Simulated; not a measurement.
# Si19N23: the cost of one run

Method: DFT, PBE, plane-wave PAW, default files, scalar-relativistic, as far as a step names no other.

**1. The system as given**

The structure is triclinic, space group P1 (No. 1). Conventional cell: a = 7.595 Å, b = 7.595 Å, c = 8.707 Å, α = 90.00°, β = 90.00°, γ = 120.00°. Si (site symmetry 1) is surrounded by 2 N at 1.70 to 1.77 Å and 1 Si at 1.73 Å. Si (site symmetry 1) has 3 N at 1.70 to 1.77 Å as nearest neighbours. Only part of the 42 independent sites is listed.

Coordinates:

```cif
data_structure
_symmetry_space_group_name_H-M 'P 1'
_symmetry_Int_Tables_number 1
_cell_length_a 7.5950
_cell_length_b 7.5950
_cell_length_c 8.7069
_cell_angle_alpha 90.000
_cell_angle_beta 90.000
_cell_angle_gamma 120.000
_cell_volume 434.96
loop_
_atom_site_label
_atom_site_type_symbol
_atom_site_fract_x
_atom_site_fract_y
_atom_site_fract_z
_atom_site_occupancy
Si1 Si 0.76870 0.17440 0.08333 1
Si2 Si 0.76870 0.17440 0.41667 1
Si3 Si 0.76870 0.17440 0.75000 1
Si4 Si 0.59430 0.76870 0.25000 1
Si5 Si 0.59430 0.76870 0.58333 1
Si6 Si 0.59430 0.76870 0.91667 1
Si7 Si 0.82560 0.59430 0.08333 1
Si8 Si 0.82560 0.59430 0.41667 1
Si9 Si 0.82560 0.59430 0.75000 1
Si10 Si 0.23130 0.82560 0.25000 1
Si11 Si 0.23130 0.82560 0.58333 1
Si12 Si 0.23130 0.82560 0.91667 1
Si13 Si 0.40570 0.23130 0.08333 1
Si14 Si 0.40570 0.23130 0.41667 1
Si15 Si 0.40570 0.23130 0.75000 1
Si16 Si 0.17440 0.40570 0.25000 1
Si17 Si 0.17440 0.40570 0.58333 1
Si18 Si 0.17440 0.40570 0.91667 1
Si19 Si 0.02970 0.32950 0.08833 1
N1 N 0.02970 0.32950 0.42167 1
N2 N 0.02970 0.32950 0.75500 1
N3 N 0.70020 0.02970 0.25500 1
N4 N 0.70020 0.02970 0.58833 1
N5 N 0.70020 0.02970 0.92167 1
N6 N 0.67050 0.70020 0.08833 1
N7 N 0.67050 0.70020 0.42167 1
N8 N 0.67050 0.70020 0.75500 1
N9 N 0.97030 0.67050 0.25500 1
N10 N 0.97030 0.67050 0.58833 1
N11 N 0.97030 0.67050 0.92167 1
N12 N 0.29980 0.97030 0.08833 1
N13 N 0.29980 0.97030 0.42167 1
N14 N 0.29980 0.97030 0.75500 1
N15 N 0.32950 0.29980 0.25500 1
N16 N 0.32950 0.29980 0.58833 1
N17 N 0.32950 0.29980 0.92167 1
N18 N 0.33333 0.66667 0.07813 1
N19 N 0.33333 0.66667 0.41147 1
N20 N 0.33333 0.66667 0.74480 1
N21 N 0.66667 0.33333 0.24480 1
N22 N 0.66667 0.33333 0.57813 1
N23 N 0.66667 0.33333 0.91147 1
```

Atom 19 of the input is the impurity.

**2. Single point at the given positions**

input.yaml

```yaml
crystal:
  lattice:
    - [7.595, 0.0, 0.0]
    - [-3.7975, 6.5774629417, 0.0]
    - [0.0, 0.0, 8.7069]
  atoms:
    - { symbol: Si, position: [0.7687, 0.1744, 0.0833333333] }
    - { symbol: Si, position: [0.7687, 0.1744, 0.4166666667] }
    - { symbol: Si, position: [0.7687, 0.1744, 0.75] }
    - { symbol: Si, position: [0.5943, 0.7687, 0.25] }
    - { symbol: Si, position: [0.5943, 0.7687, 0.5833333333] }
    - { symbol: Si, position: [0.5943, 0.7687, 0.9166666667] }
    - { symbol: Si, position: [0.8256, 0.5943, 0.0833333333] }
    - { symbol: Si, position: [0.8256, 0.5943, 0.4166666667] }
    - { symbol: Si, position: [0.8256, 0.5943, 0.75] }
    - { symbol: Si, position: [0.2313, 0.8256, 0.25] }
    - { symbol: Si, position: [0.2313, 0.8256, 0.5833333333] }
    - { symbol: Si, position: [0.2313, 0.8256, 0.9166666667] }
    - { symbol: Si, position: [0.4057, 0.2313, 0.0833333333] }
    - { symbol: Si, position: [0.4057, 0.2313, 0.4166666667] }
    - { symbol: Si, position: [0.4057, 0.2313, 0.75] }
    - { symbol: Si, position: [0.1744, 0.4057, 0.25] }
    - { symbol: Si, position: [0.1744, 0.4057, 0.5833333333] }
    - { symbol: Si, position: [0.1744, 0.4057, 0.9166666667] }
    - { symbol: Si, position: [0.0297, 0.3295, 0.0883333333] }
    - { symbol: "N", position: [0.0297, 0.3295, 0.4216666667] }
    - { symbol: "N", position: [0.0297, 0.3295, 0.755] }
    - { symbol: "N", position: [0.7002, 0.0297, 0.255] }
    - { symbol: "N", position: [0.7002, 0.0297, 0.5883333333] }
    - { symbol: "N", position: [0.7002, 0.0297, 0.9216666667] }
    - { symbol: "N", position: [0.6705, 0.7002, 0.0883333333] }
    - { symbol: "N", position: [0.6705, 0.7002, 0.4216666667] }
    - { symbol: "N", position: [0.6705, 0.7002, 0.755] }
    - { symbol: "N", position: [0.9703, 0.6705, 0.255] }
    - { symbol: "N", position: [0.9703, 0.6705, 0.5883333333] }
    - { symbol: "N", position: [0.9703, 0.6705, 0.9216666667] }
    - { symbol: "N", position: [0.2998, 0.9703, 0.0883333333] }
    - { symbol: "N", position: [0.2998, 0.9703, 0.4216666667] }
    - { symbol: "N", position: [0.2998, 0.9703, 0.755] }
    - { symbol: "N", position: [0.3295, 0.2998, 0.255] }
    - { symbol: "N", position: [0.3295, 0.2998, 0.5883333333] }
    - { symbol: "N", position: [0.3295, 0.2998, 0.9216666667] }
    - { symbol: "N", position: [0.3333333333, 0.6666666667, 0.0781333333] }
    - { symbol: "N", position: [0.3333333333, 0.6666666667, 0.4114666667] }
    - { symbol: "N", position: [0.3333333333, 0.6666666667, 0.7448] }
    - { symbol: "N", position: [0.6666666667, 0.3333333333, 0.2448] }
    - { symbol: "N", position: [0.6666666667, 0.3333333333, 0.5781333333] }
    - { symbol: "N", position: [0.6666666667, 0.3333333333, 0.9114666667] }
total_charge: -1
kpoints:
  mp_grid: { grid: [3, 3, 2] }
scf:
  occupations: { method: fermi_dirac, width: 0.01 }
hamiltonian:
  xc: pbe
  pseudopotentials: { kind: paw }
output:
  forces: true
  stress: true
  populations: true
  efg:
    quadrupole_moments_barn: { "N": 0.02044 }
    contact_densities: true
```

Started as:

```
dft run input.yaml --threads 1 --pin off --max-ram 3072MiB --backend cpu --events-out ev --progress --plain --runs-dir out
```

What time and memory should one allow on 1 thread of Intel Xeon Platinum 8259CL at 2.50GHz (Skylake/Cascade Lake), shared host?

About 2.1 min, with a peak of 1 GiB.
